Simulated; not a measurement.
# Mg3Sc: the cost of one run

Computed with an electronic-structure code (DFT PBEsol, scalar-relativistic, plane waves, PAW, unless a step's input says otherwise).

### 1 The structure to begin with

Symmetry: Pm-3m, No. 221, cubic system. The conventional cell has a = 4.513 Å, b = 4.513 Å, c = 4.513 Å, α = 90.00°, β = 90.00°, γ = 90.00°. Around Mg (site symmetry 4/mmm) lie 8 Mg at 3.19 Å and 4 Sc at 3.19 Å. Sc (site symmetry m-3m) is surrounded by 12 Mg at 3.19 Å.

As a file:

```cif
data_structure
_symmetry_space_group_name_H-M 'Pm-3m'
_symmetry_Int_Tables_number 221
_cell_length_a 4.5131
_cell_length_b 4.5131
_cell_length_c 4.5131
_cell_angle_alpha 90.000
_cell_angle_beta 90.000
_cell_angle_gamma 90.000
_cell_volume 91.93
loop_
_atom_site_label
_atom_site_type_symbol
_atom_site_symmetry_multiplicity
_atom_site_Wyckoff_symbol
_atom_site_fract_x
_atom_site_fract_y
_atom_site_fract_z
_atom_site_occupancy
Mg1 Mg 3 c 0.50000 0.50000 0.00000 1
Sc1 Sc 1 a 0.00000 0.00000 0.00000 1
```

The structure comes from the Materials Project (structure only).

### 2 A change within the space group

The change: strain xx, yy, zz, yz, xz, xy = +2.0, +2.0, +2.0, +0.0, +0.0, +0.0 %.

File input.yaml:

```yaml
crystal:
  lattice:
    - [4.6029552188, 0.0, 0.0]
    - [0.0, 4.6029552188, 0.0]
    - [0.0, 0.0, 4.6029552188]
  atoms:
    - { symbol: Mg, position: [0.5, 0.5, 0.0] }
    - { symbol: Mg, position: [0.5, 0.0, 0.5] }
    - { symbol: Mg, position: [0.0, 0.5, 0.5] }
    - { symbol: Sc, position: [0.0, 0.0, 0.0] }
basis:
  ecutwfc: 420
kpoints:
  mp_grid: { grid: [10, 10, 10] }
hamiltonian:
  xc: pbesol
scf:
  occupations: { method: gaussian, width: 0.1 }
output:
  forces: true
  stress: true
  eigenvalues: true
```

Launch:

```console
$ dft run input.yaml --threads 1 --pin off --max-ram 1331MiB --backend cpu --events-out ev --progress --plain --runs-dir out
```

Q: Estimate wall time and peak memory on 1 thread of an x86-64 CPU, shared host.

About 9.7 s, with a peak of 0.43 GiB.
